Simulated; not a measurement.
# C3H4Al radical: an energy map over angle C2–Al3–C4 and change of the bonds Al3–C2, Al3–C4, all alike, part 2 of 2

Aim: map the energy of C₃H₄Al, SMILES C#[C][Al][CH3], spin multiplicity 2 over two coordinates, and find its wells, ridges and stiffness.

UHF/def2-SVP.

## 7. Energy over the grid

225 points were computed. Energies in kJ/mol, from the relaxed molecule at the same level:

| change of the bonds Al3–C2, Al3–C4, all alike (Å) ↓, angle C2–Al3–C4 (°) → | 72.7 | 79.2 | 85.6 | 92.0 | 98.5 | 104.9 | 111.3 | 117.7 | 124.2 | 130.6 | 137.0 | 143.4 | 149.9 | 156.3 | 162.7 |
| --- | --- | --- | --- | --- | --- | --- | --- | --- | --- | --- | --- | --- | --- | --- | --- |
| 0.333 | 196 | 167 | 146 | 130 | 119 | 112 | 108 | 108 | 111 | 117 | 126 | 137 | 151 | 167 | 185 |
| 0.293 | 187 | 154 | 130 | 112 | 100 | 93 | 89 | 88 | 91 | 98 | 107 | 119 | 133 | 150 | 169 |
| 0.254 | 179 | 142 | 115 | 96 | 83 | 75 | 71 | 70 | 73 | 79 | 89 | 101 | 116 | 134 | 154 |
| 0.215 | 171 | 130 | 101 | 81 | 67 | 58 | 54 | 53 | 56 | 62 | 72 | 84 | 100 | 118 | 140 |
| 0.176 | 165 | 120 | 89 | 67 | 53 | 43 | 38 | 37 | 40 | 47 | 56 | 69 | 85 | 104 | 126 |
| 0.137 | 161 | 113 | 80 | 56 | 40 | 30 | 25 | 24 | 27 | 33 | 43 | 56 | 72 | 91 | 114 |
| 0.098 | 160 | 108 | 73 | 48 | 31 | 20 | 14 | 13 | 16 | 22 | 32 | 45 | 61 | 81 | 103 |
| 0.059 | 162 | 107 | 69 | 42 | 24 | 13 | 7 | 5 | 7 | 14 | 23 | 37 | 53 | 73 | 95 |
| 0.020 | 169 | 110 | 69 | 41 | 22 | 9 | 3 | 1 | 3 | 9 | 19 | 32 | 48 | 68 | 90 |
| −0.020 | 181 | 118 | 75 | 44 | 24 | 10 | 3 | 1 | 3 | 8 | 18 | 31 | 47 | 67 | 89 |
| −0.059 | 199 | 132 | 86 | 53 | 31 | 17 | 9 | 6 | 7 | 13 | 22 | 35 | 51 | 70 | 92 |
| −0.098 | 225 | 153 | 103 | 69 | 45 | 30 | 21 | 17 | 18 | 24 | 33 | 45 | 61 | 80 | 101 |
| −0.137 | 258 | 182 | 129 | 92 | 66 | 50 | 40 | 36 | 36 | 41 | 50 | 62 | 77 | 96 | 116 |
| −0.176 | 301 | 220 | 163 | 124 | 96 | 78 | 67 | 62 | 62 | 67 | 75 | 87 | 102 | 120 | 139 |
| −0.215 | 355 | 269 | 208 | 166 | 136 | 116 | 105 | 99 | 98 | 102 | 110 | 121 | 136 | 153 | 172 |

The ⟨S²⟩ (ħ²) at each point:

| change of the bonds Al3–C2, Al3–C4, all alike (Å) ↓, angle C2–Al3–C4 (°) → | 72.7 | 79.2 | 85.6 | 92.0 | 98.5 | 104.9 | 111.3 | 117.7 | 124.2 | 130.6 | 137.0 | 143.4 | 149.9 | 156.3 | 162.7 |
| --- | --- | --- | --- | --- | --- | --- | --- | --- | --- | --- | --- | --- | --- | --- | --- |
| 0.333 | 0.861 | 0.832 | 0.809 | 0.795 | 0.787 | 0.783 | 0.781 | 0.781 | 0.782 | 0.785 | 0.789 | 0.795 | 0.804 | 0.817 | 0.835 |
| 0.293 | 0.845 | 0.813 | 0.793 | 0.783 | 0.777 | 0.774 | 0.772 | 0.772 | 0.773 | 0.775 | 0.778 | 0.782 | 0.789 | 0.799 | 0.813 |
| 0.254 | 0.825 | 0.796 | 0.781 | 0.774 | 0.769 | 0.767 | 0.767 | 0.766 | 0.767 | 0.768 | 0.770 | 0.773 | 0.777 | 0.783 | 0.794 |
| 0.215 | 0.806 | 0.783 | 0.772 | 0.767 | 0.764 | 0.763 | 0.762 | 0.762 | 0.762 | 0.763 | 0.764 | 0.765 | 0.768 | 0.771 | 0.778 |
| 0.176 | 0.789 | 0.773 | 0.766 | 0.763 | 0.761 | 0.760 | 0.759 | 0.759 | 0.759 | 0.759 | 0.760 | 0.760 | 0.762 | 0.763 | 0.766 |
| 0.137 | 0.777 | 0.767 | 0.762 | 0.760 | 0.758 | 0.757 | 0.757 | 0.757 | 0.757 | 0.757 | 0.757 | 0.758 | 0.758 | 0.759 | 0.761 |
| 0.098 | 0.770 | 0.763 | 0.760 | 0.758 | 0.757 | 0.756 | 0.756 | 0.755 | 0.755 | 0.756 | 0.756 | 0.756 | 0.757 | 0.759 | 0.761 |
| 0.059 | 0.765 | 0.760 | 0.758 | 0.757 | 0.756 | 0.755 | 0.755 | 0.755 | 0.755 | 0.755 | 0.756 | 0.757 | 0.758 | 0.761 | 0.766 |
| 0.020 | 0.762 | 0.759 | 0.757 | 0.756 | 0.755 | 0.755 | 0.755 | 0.755 | 0.755 | 0.756 | 0.757 | 0.759 | 0.762 | 0.766 | 0.774 |
| −0.020 | 0.760 | 0.758 | 0.756 | 0.756 | 0.755 | 0.755 | 0.755 | 0.756 | 0.756 | 0.757 | 0.759 | 0.762 | 0.767 | 0.773 | 0.784 |
| −0.059 | 0.759 | 0.757 | 0.756 | 0.756 | 0.756 | 0.756 | 0.756 | 0.757 | 0.758 | 0.760 | 0.763 | 0.767 | 0.773 | 0.782 | 0.795 |
| −0.098 | 0.759 | 0.757 | 0.757 | 0.756 | 0.756 | 0.757 | 0.758 | 0.759 | 0.761 | 0.763 | 0.767 | 0.773 | 0.781 | 0.792 | 0.806 |
| −0.137 | 0.758 | 0.757 | 0.757 | 0.757 | 0.758 | 0.758 | 0.760 | 0.761 | 0.764 | 0.768 | 0.773 | 0.780 | 0.790 | 0.802 | 0.818 |
| −0.176 | 0.758 | 0.758 | 0.758 | 0.758 | 0.759 | 0.760 | 0.762 | 0.765 | 0.768 | 0.773 | 0.780 | 0.788 | 0.799 | 0.813 | 0.829 |
| −0.215 | 0.758 | 0.758 | 0.759 | 0.760 | 0.761 | 0.763 | 0.765 | 0.769 | 0.773 | 0.779 | 0.787 | 0.797 | 0.809 | 0.824 | 0.840 |

The dipole moment (D) at each point:

```
change of the bonds Al3–C2, Al3–C4, all alike (Å) ↓, angle C2–Al3–C4 (°) →  72.7  79.2  85.6  92.0  98.5  104.9  111.3  117.7  124.2  130.6  137.0  143.4  149.9  156.3  162.7
                                                                     0.333  2.44  2.62  2.64  2.54  2.37   2.17   1.96   1.75   1.58   1.47   1.44   1.49   1.62   1.80   1.99
                                                                     0.293  2.39  2.56  2.53  2.39  2.20   1.97   1.74   1.53   1.35   1.23   1.21   1.30   1.46   1.68   1.90
                                                                     0.254  2.40  2.52  2.43  2.25  2.03   1.79   1.55   1.32   1.13   1.02   1.03   1.15   1.36   1.61   1.87
                                                                     0.215  2.44  2.47  2.32  2.11  1.87   1.61   1.35   1.11   0.92   0.83   0.88   1.06   1.31   1.60   1.89
                                                                     0.176  2.46  2.39  2.20  1.96  1.70   1.43   1.17   0.92   0.73   0.67   0.78   1.01   1.30   1.61   1.93
                                                                     0.137  2.44  2.30  2.07  1.81  1.53   1.26   0.98   0.73   0.55   0.55   0.73   1.01   1.32   1.65   1.98
                                                                     0.098  2.39  2.18  1.93  1.65  1.37   1.08   0.80   0.54   0.39   0.48   0.73   1.04   1.36   1.70   2.03
                                                                     0.059  2.30  2.05  1.78  1.49  1.20   0.91   0.62   0.36   0.27   0.48   0.78   1.10   1.42   1.75   2.08
                                                                     0.020  2.19  1.91  1.62  1.33  1.03   0.74   0.45   0.19   0.25   0.54   0.85   1.17   1.49   1.81   2.11
                                                                    −0.020  2.06  1.76  1.46  1.16  0.86   0.57   0.27   0.06   0.34   0.65   0.96   1.27   1.57   1.87   2.15
                                                                    −0.059  1.93  1.61  1.30  1.00  0.70   0.41   0.12   0.18   0.47   0.77   1.07   1.36   1.65   1.92   2.17
                                                                    −0.098  1.79  1.45  1.14  0.84  0.55   0.27   0.13   0.35   0.62   0.90   1.18   1.46   1.72   1.97   2.18
                                                                    −0.137  1.65  1.29  0.97  0.68  0.40   0.20   0.28   0.51   0.77   1.03   1.29   1.55   1.79   2.01   2.19
                                                                    −0.176  1.50  1.13  0.81  0.52  0.30   0.26   0.44   0.67   0.92   1.16   1.41   1.64   1.86   2.05   2.18
                                                                    −0.215  1.36  0.97  0.65  0.39  0.27   0.39   0.60   0.83   1.06   1.29   1.51   1.73   1.92   2.07   2.16
```

## 8. Results

The summary covers parts 1 to 2.

| quantity | value |
| --- | --- |
| lowest point | (117.7°, 0.020 Å), 0.6 kJ/mol |
| highest computed point | (72.7°, −0.215 Å), 354 kJ/mol above the lowest |
| ⟨S²⟩ (ħ²) | 0.755 at (111.3°, 0.020 Å) to 0.861 at (72.7°, 0.333 Å); 0.755 at the lowest point |
| dipole moment (D) | 0.06 at (117.7°, −0.020 Å) to 2.64 at (85.6°, 0.333 Å); 0.19 at the lowest point |
| time for the whole task | 13 min on 1 thread, shared host |

In words: The lowest computed point is at (117.7°, 0.020 Å), 0.6 kJ/mol from the relaxed molecule at the same level. The grid is coarse, so the lowest point of the scanned range may lie between grid points; coordinates that were held can hide deeper minima. The grid shows no well of another kind. The highest computed point, (72.7°, −0.215 Å), lies 354 kJ/mol above the lowest. Round the minimum the two coordinates are nearly uncoupled.

Hardware for the timed run behind this: one thread of Arm Neoverse V2. The machine was shared with other jobs. The program was a development build.
